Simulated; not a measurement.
# HfSn3O8: further runs on a relaxed guess, part 3 of 3

This session takes a relaxed cell of HfSn3O8 and sets out to compute bands, density of states and charges, tighten the relaxation and compute its phonons.

DFT PBE, scalar-relativistic, plane waves, PAW.

## (5) Force constants and dispersion

File input.yaml:

```yaml
crystal:
  lattice:
    - [5.6591981591, -2.0109908432, 0.0025575491]
    - [5.6591981591, 2.0109908432, 0.0025575491]
    - [-2.8688561463, 0.0, 7.5173937936]
  atoms:
    - { symbol: Hf, position: [0.120122616, 0.120122616, 0.0618021933] }
    - { symbol: Sn, position: [0.3762833064, 0.3762833064, 0.4379866918] }
    - { symbol: Sn, position: [0.3702811858, 0.3702811858, 0.9372963962] }
    - { symbol: Sn, position: [0.1265910752, 0.1265910752, 0.5627759871] }
    - { symbol: O, position: [0.5696134211, 0.5696134211, 0.0367315868] }
    - { symbol: O, position: [0.1748541465, 0.1748541465, 0.3363037223] }
    - { symbol: O, position: [0.1712085131, 0.1712085131, 0.8380734213] }
    - { symbol: O, position: [0.5769339348, 0.5769339348, 0.5381488677] }
    - { symbol: O, position: [0.3257960009, 0.3257960009, 0.6631056778] }
    - { symbol: O, position: [0.9183694576, 0.9183694576, 0.9614040337] }
    - { symbol: O, position: [0.9260586076, 0.9260586076, 0.4629615729] }
    - { symbol: O, position: [0.323133735, 0.323133735, 0.163410849] }
basis:
  ecutwfc: 420
kpoints:
  mp_grid: { grid: [8, 8, 4] }
hamiltonian:
  xc: pbe
scf:
  occupations: { method: fixed }
output:
  eigenvalues: true
phonons:
  method: dfpt
  dielectric: true
  rigid_motions: translations
  qmesh: [2, 2, 1]
  temperatures: { t_max: 1000, t_step: 100 }
  qpath:
    path:
      - [[0.0, 0.0, 0.0], [-0.28615339, 0.28615339, 0.0]]
      - [[-0.71384661, -0.28615339, 0.0], [-0.5, -0.5, 0.0], [0.0, 0.0, 0.0], [-0.5, -0.5, 0.5], [-0.73195772, -0.26804228, 0.5]]
      - [[-0.26804228, 0.26804228, 0.5], [0.0, 0.0, 0.5], [0.0, 0.0, 0.0]]
      - [[-0.5, 0.0, 0.5], [0.0, 0.0, 0.0], [-0.5, 0.0, 0.0]]
    npoints: 8
```

The run is started by

```
$ dft run input.yaml --threads 4 --pin off --max-ram 8192MiB --backend cpu --events-out ev --progress --plain --runs-dir out
```

Output:

```text
Warning: phonons: the dynamical matrix that this run interpolates holds no multipole term above the dipole-dipole one, and a site of this crystal is no centre of inversion, so its interpolated transverse optical and acoustic branches and sound speeds can stay off near Gamma, and the density of states and the thermodynamics with them. What a run solves at a wave vector of phonons.qpoints, Gamma apart, where the deck admits one, is free of this, and under fd what a larger phonons.supercell samples
Warning: RAYON_NUM_THREADS=4 ignored (pool sized by the plan → 4); use --threads N
Engine: dft, x86_64-unknown-linux-gnu
Pseudopotentials: kind: paw
Pseudopotential: Hf, paw, valence charge 26, recommended cutoff 420 eV (normal), Hf.paw
Pseudopotential: Sn, paw, valence charge 14, recommended cutoff 420 eV (normal), Sn.paw
Pseudopotential: O, paw, valence charge 6, recommended cutoff 420 eV (normal), O.paw
Functional definition: PBE
  parameter kappa = 0.804
  parameter beta = 0.06672455060314922
  exchange = pbe_x(kappa = kappa, mu = beta*pi^2/3)
  correlation = pbe_c(beta = beta)
Crystal: 12 atoms, lattice volume = 171.134 Å³
Basis set: ecut = 420 eV, 3331 PW (Γ), exchange–correlation on 90×90×108 points (8 copies of the dense FFT grid, shifted against one another)
Bands: 70, of which v1, the nominal top of the filled ones, is band 58 counted from 1 (57 counted from 0)
Symmetry: 2 space group operations
k-points: 132 of 256 (irreducible under 1 space group operation, time reversal used)
Non-local potential: Hf, projectors of the file, l = 0: 3, l = 1: 2, l = 2: 2, l = 3: 3
Non-local potential: Sn, projectors of the file, l = 0: 2, l = 1: 2, l = 2: 2, l = 3: 2
Non-local potential: O, projectors of the file, l = 0: 2, l = 1: 2, l = 2: 1
PAW form: soft (Blöchl's): semilocal exchange-correlation on the pseudo side does not see the compensation charge
PAW one-centre angular grid: Hf, 590 points (default); XC on 64 Gauss nodes
PAW one-centre angular grid: Sn, 590 points (default); XC on 64 Gauss nodes
PAW one-centre angular grid: O, 110 points (default); XC on 64 Gauss nodes
Initial density: superposition of atomic densities (neutral atoms: chi_scale 0, normalization atom), corrected by the library's trained network
Initial wavefunctions: pseudopotential atomic-orbital guess
Functional: x = pbe(κ = 0.804, μ = 0.2195149727645171), c = pbe(β = 0.06672455060314922)
SCF iter   1: F=—  HF=-38338.034898 eV  |F-HF|=—  |Δ(HF+E_count)|=         —  Δρ=2.38e-3  dr2=8.93e-3  ethr=1.77e-3  ⟨swp⟩=4.6  Hψ=31320  notcnv=0  defer=1320
preconditioner: auto → Resta (q_TF=auto, 2.557 Å⁻¹)  ε∞=3.7  [insulator: Δε(μ)=2.110 eV  Ē_g=18.312 eV  n_scr=56 (ndim 8)  ℏωp=30.3 eV  f_vac=0.166  ε∞_Penn≈3.7]
SCF iter   2: F=—  HF=-38338.039457 eV  |F-HF|=—  |Δ(HF+E_count)|=   4.56e-3  Δρ=1.31e-3  dr2=1.96e-3  ethr=7.70e-6  ⟨swp⟩=2.2  Hψ=18367  notcnv=0  defer=1320
SCF iter   3: F=—  HF=-38338.040278 eV  |F-HF|=—  |Δ(HF+E_count)|=   8.21e-4  Δρ=6.40e-4  dr2=7.41e-4  ethr=1.69e-6  ⟨swp⟩=2.0  Hψ=13802  notcnv=0  defer=1320
SCF iter   4: F=—  HF=-38338.040342 eV  |F-HF|=—  |Δ(HF+E_count)|=   6.37e-5  Δρ=1.40e-4  dr2=3.72e-5  ethr=6.39e-7  ⟨swp⟩=2.0  Hψ=11588  notcnv=0  defer=1315
SCF iter   5: F=—  HF=-38338.040370 eV  |F-HF|=—  |Δ(HF+E_count)|=   2.78e-5  Δρ=7.83e-5  dr2=1.02e-5  ethr=3.21e-8  ⟨swp⟩=2.0  Hψ=16069  notcnv=0  defer=864
SCF iter   6: F=—  HF=-38338.040562 eV  |F-HF|=—  |Δ(HF+E_count)|=   1.92e-4  Δρ=3.98e-5  dr2=2.57e-6  ethr=8.79e-9  ⟨swp⟩=2.0  Hψ=15937  notcnv=0  defer=827
SCF iter   7: F=—  HF=-38338.040562 eV  |F-HF|=—  |Δ(HF+E_count)|=   2.17e-7  Δρ=1.22e-5  dr2=3.21e-7  ethr=2.21e-9  ⟨swp⟩=2.0  Hψ=13210  notcnv=0  defer=827
SCF iter   8: F=—  HF=-38338.040562 eV  |F-HF|=—  |Δ(HF+E_count)|=   3.38e-7  Δρ=7.46e-6  dr2=1.00e-7  ethr=2.77e-10  ⟨swp⟩=2.0  Hψ=16069  notcnv=0  defer=827
SCF iter   9: F=—  HF=-38338.040562 eV  |F-HF|=—  |Δ(HF+E_count)|=   3.88e-8  Δρ=4.20e-6  dr2=2.54e-8  ethr=8.63e-11  ⟨swp⟩=2.0  Hψ=13530  notcnv=0  defer=827
SCF iter  10: F=—  HF=-38338.040562 eV  |F-HF|=—  |Δ(HF+E_count)|=  3.20e-10  Δρ=9.14e-7  dr2=1.53e-9  ethr=2.19e-11  ⟨swp⟩=2.0  Hψ=12932  notcnv=0  defer=827
SCF iter  11: F=—  HF=-38338.040562 eV  |F-HF|=—  |Δ(HF+E_count)|=   2.16e-9  Δρ=7.90e-7  dr2=9.20e-10  ethr=1.32e-12  ⟨swp⟩=2.0  Hψ=16073  notcnv=0  defer=827
SCF iter  12: F=—  HF=-38338.040562 eV  |F-HF|=—  |Δ(HF+E_count)|=  5.82e-11  Δρ=2.86e-7  dr2=1.24e-10  ethr=1.00e-12  ⟨swp⟩=2.0  Hψ=13028  notcnv=0  defer=827
SCF iter  13: F=-38338.040562 eV  HF=-38338.040562 eV  |F-HF|=7.28e-12  |Δ(HF+E_count)|=  3.64e-11  Δρ=9.99e-8  dr2=1.45e-11  ethr=1.00e-12  ⟨swp⟩=15.3  Hψ=57588  notcnv=0
SCF 1 converged in 13 iterations: F = -38338.040562 eV  dr2 = 1.45e-11
NSCF: frozen V_eff on 3 k-points
DFPT response loops at Γ: preconditioner auto → none (the input reference at scf.mixing.eps_inf says where Resta's filter doesn't serve); β = 0.50; Broyden in place of MSR1
── the response to a field inside a basis, on 8×8×4 k-points: an SCF that follows is theirs, and a resumed run solves both again ──
Bands: 59, of which v1, the nominal top of the filled ones, is band 58 counted from 1 (57 counted from 0)
k-points: 72 of 256 (time reversal used)
Initial density: handed on by an earlier stage of this run
Initial wavefunctions: pseudopotential atomic-orbital guess (no wavefunctions were taken with the density)
Eigensolver: Dense (72 Hₖ)
SCF iter   1: F=—  HF=-38337.787930 eV  |F-HF|=—  |Δ(HF+E_count)|=         —  Δρ=5.81e-4  dr2=1.31e-4  ethr=1.00e-1
preconditioner: auto → Resta (q_TF=auto, 2.557 Å⁻¹)  ε∞=5.0  [insulator: Δε(μ)=2.235 eV  Ē_g=15.143 eV  n_scr=56 (ndim 8)  ℏωp=30.3 eV  f_vac=0.167  ε∞_Penn≈5.0]
SCF iter   2: F=—  HF=-38337.788077 eV  |F-HF|=—  |Δ(HF+E_count)|=   1.47e-4  Δρ=3.12e-4  dr2=4.25e-5  ethr=1.13e-7
SCF iter   3: F=—  HF=-38337.788146 eV  |F-HF|=—  |Δ(HF+E_count)|=   6.96e-5  Δρ=8.44e-5  dr2=7.61e-6  ethr=3.67e-8
SCF iter   4: F=—  HF=-38337.788144 eV  |F-HF|=—  |Δ(HF+E_count)|=   2.26e-6  Δρ=1.97e-5  dr2=7.04e-7  ethr=6.56e-9
SCF iter   5: F=—  HF=-38337.788145 eV  |F-HF|=—  |Δ(HF+E_count)|=   6.35e-7  Δρ=1.30e-5  dr2=3.08e-7  ethr=6.07e-10
SCF iter   6: F=-38337.788145 eV  HF=-38337.788145 eV  |F-HF|=1.78e-8  |Δ(HF+E_count)|=   4.56e-8  Δρ=3.37e-6  dr2=2.68e-8  ethr=2.66e-10
SCF 1 converged in 6 iterations: F = -38337.788145 eV  dr2 = 2.68e-8
DFPT response loops at Γ: mixed as the last ones told, above
NSCF: frozen V_eff on 78 k-points
NSCF: frozen V_eff on 264 k-points
DFPT response loops at q = (0, -0.5, 0) (fractional): mixed as the last ones told, above
```

Wall time 42 min (4 threads of Intel Xeon 6975P-C (Granite Rapids), shared host).

Time ran out before the run ended; nothing from it is used below.

## (6) Zone-centre modes

input.yaml: that of step 5 with these lines changed.

```diff
@@ -32,10 +32 @@
   rigid_motions: translations
-  qmesh: [2, 2, 1]
-  temperatures: { t_max: 1000, t_step: 100 }
-  qpath:
-    path:
-      - [[0.0, 0.0, 0.0], [-0.28615339, 0.28615339, 0.0]]
-      - [[-0.71384661, -0.28615339, 0.0], [-0.5, -0.5, 0.0], [0.0, 0.0, 0.0], [-0.5, -0.5, 0.5], [-0.73195772, -0.26804228, 0.5]]
-      - [[-0.26804228, 0.26804228, 0.5], [0.0, 0.0, 0.5], [0.0, 0.0, 0.0]]
-      - [[-0.5, 0.0, 0.5], [0.0, 0.0, 0.0], [-0.5, 0.0, 0.0]]
-    npoints: 8
```

The run is started by

```
$ dft run input.yaml --threads 4 --pin off --max-ram 8192MiB --backend cpu --events-out ev --progress --plain --runs-dir out
```

Output:

```text
Warning: RAYON_NUM_THREADS=4 ignored (pool sized by the plan → 4); use --threads N
Engine: dft, x86_64-unknown-linux-gnu
Pseudopotentials: kind: paw
Pseudopotential: Hf, paw, valence charge 26, recommended cutoff 420 eV (normal), Hf.paw
Pseudopotential: Sn, paw, valence charge 14, recommended cutoff 420 eV (normal), Sn.paw
Pseudopotential: O, paw, valence charge 6, recommended cutoff 420 eV (normal), O.paw
Functional definition: PBE
  parameter kappa = 0.804
  parameter beta = 0.06672455060314922
  exchange = pbe_x(kappa = kappa, mu = beta*pi^2/3)
  correlation = pbe_c(beta = beta)
Crystal: 12 atoms, lattice volume = 171.134 Å³
Basis set: ecut = 420 eV, 3331 PW (Γ), exchange–correlation on 90×90×108 points (8 copies of the dense FFT grid, shifted against one another)
Bands: 70, of which v1, the nominal top of the filled ones, is band 58 counted from 1 (57 counted from 0)
Symmetry: 2 space group operations
k-points: 132 of 256 (irreducible under 1 space group operation, time reversal used)
Non-local potential: Hf, projectors of the file, l = 0: 3, l = 1: 2, l = 2: 2, l = 3: 3
Non-local potential: Sn, projectors of the file, l = 0: 2, l = 1: 2, l = 2: 2, l = 3: 2
Non-local potential: O, projectors of the file, l = 0: 2, l = 1: 2, l = 2: 1
PAW form: soft (Blöchl's): semilocal exchange-correlation on the pseudo side does not see the compensation charge
PAW one-centre angular grid: Hf, 590 points (default); XC on 64 Gauss nodes
PAW one-centre angular grid: Sn, 590 points (default); XC on 64 Gauss nodes
PAW one-centre angular grid: O, 110 points (default); XC on 64 Gauss nodes
Initial density: superposition of atomic densities (neutral atoms: chi_scale 0, normalization atom), corrected by the library's trained network
Initial wavefunctions: pseudopotential atomic-orbital guess
Functional: x = pbe(κ = 0.804, μ = 0.2195149727645171), c = pbe(β = 0.06672455060314922)
SCF iter   1: F=—  HF=-38338.034898 eV  |F-HF|=—  |Δ(HF+E_count)|=         —  Δρ=2.38e-3  dr2=8.93e-3  ethr=1.77e-3  ⟨swp⟩=4.6  Hψ=31320  notcnv=0  defer=1320
preconditioner: auto → Resta (q_TF=auto, 2.557 Å⁻¹)  ε∞=3.7  [insulator: Δε(μ)=2.110 eV  Ē_g=18.312 eV  n_scr=56 (ndim 8)  ℏωp=30.3 eV  f_vac=0.166  ε∞_Penn≈3.7]
SCF iter   2: F=—  HF=-38338.039457 eV  |F-HF|=—  |Δ(HF+E_count)|=   4.56e-3  Δρ=1.31e-3  dr2=1.96e-3  ethr=7.70e-6  ⟨swp⟩=2.2  Hψ=18367  notcnv=0  defer=1320
SCF iter   3: F=—  HF=-38338.040278 eV  |F-HF|=—  |Δ(HF+E_count)|=   8.21e-4  Δρ=6.40e-4  dr2=7.41e-4  ethr=1.69e-6  ⟨swp⟩=2.0  Hψ=13802  notcnv=0  defer=1320
SCF iter   4: F=—  HF=-38338.040342 eV  |F-HF|=—  |Δ(HF+E_count)|=   6.37e-5  Δρ=1.40e-4  dr2=3.72e-5  ethr=6.39e-7  ⟨swp⟩=2.0  Hψ=11588  notcnv=0  defer=1315
SCF iter   5: F=—  HF=-38338.040370 eV  |F-HF|=—  |Δ(HF+E_count)|=   2.78e-5  Δρ=7.83e-5  dr2=1.02e-5  ethr=3.21e-8  ⟨swp⟩=2.0  Hψ=16069  notcnv=0  defer=864
SCF iter   6: F=—  HF=-38338.040562 eV  |F-HF|=—  |Δ(HF+E_count)|=   1.92e-4  Δρ=3.98e-5  dr2=2.57e-6  ethr=8.79e-9  ⟨swp⟩=2.0  Hψ=15937  notcnv=0  defer=827
SCF iter   7: F=—  HF=-38338.040562 eV  |F-HF|=—  |Δ(HF+E_count)|=   2.17e-7  Δρ=1.22e-5  dr2=3.21e-7  ethr=2.21e-9  ⟨swp⟩=2.0  Hψ=13210  notcnv=0  defer=827
SCF iter   8: F=—  HF=-38338.040562 eV  |F-HF|=—  |Δ(HF+E_count)|=   3.38e-7  Δρ=7.46e-6  dr2=1.00e-7  ethr=2.77e-10  ⟨swp⟩=2.0  Hψ=16069  notcnv=0  defer=827
SCF iter   9: F=—  HF=-38338.040562 eV  |F-HF|=—  |Δ(HF+E_count)|=   3.88e-8  Δρ=4.20e-6  dr2=2.54e-8  ethr=8.63e-11  ⟨swp⟩=2.0  Hψ=13530  notcnv=0  defer=827
SCF iter  10: F=—  HF=-38338.040562 eV  |F-HF|=—  |Δ(HF+E_count)|=  3.20e-10  Δρ=9.14e-7  dr2=1.53e-9  ethr=2.19e-11  ⟨swp⟩=2.0  Hψ=12932  notcnv=0  defer=827
SCF iter  11: F=—  HF=-38338.040562 eV  |F-HF|=—  |Δ(HF+E_count)|=   2.16e-9  Δρ=7.90e-7  dr2=9.20e-10  ethr=1.32e-12  ⟨swp⟩=2.0  Hψ=16073  notcnv=0  defer=827
SCF iter  12: F=—  HF=-38338.040562 eV  |F-HF|=—  |Δ(HF+E_count)|=  5.82e-11  Δρ=2.86e-7  dr2=1.24e-10  ethr=1.00e-12  ⟨swp⟩=2.0  Hψ=13028  notcnv=0  defer=827
SCF iter  13: F=-38338.040562 eV  HF=-38338.040562 eV  |F-HF|=7.28e-12  |Δ(HF+E_count)|=  3.64e-11  Δρ=9.99e-8  dr2=1.45e-11  ethr=1.00e-12  ⟨swp⟩=15.3  Hψ=57588  notcnv=0
SCF 1 converged in 13 iterations: F = -38338.040562 eV  dr2 = 1.45e-11
NSCF: frozen V_eff on 3 k-points
DFPT response loops at Γ: preconditioner auto → none (the input reference at scf.mixing.eps_inf says where Resta's filter doesn't serve); β = 0.50; Broyden in place of MSR1
```

Wall time 14 min (4 threads of Intel Xeon 6975P-C (Granite Rapids), shared host).

It was stopped at the time limit.

## (7) What came out

The summary covers parts 1 to 3.

```
quantity                          value
     gap  2.10 eV, indirect on the path
```

**Reading.** The gap is 2.10 eV, with the valence top between Γ and C and the conduction bottom at Γ on the path. Of the projected weight, the top eV of the valence band is O 2p (97 %), and the lowest eV of the conduction band Sn 5s (45 %) and O 2p (24 %). These runs have no spin-orbit coupling; with Hf it would split and shift bands.
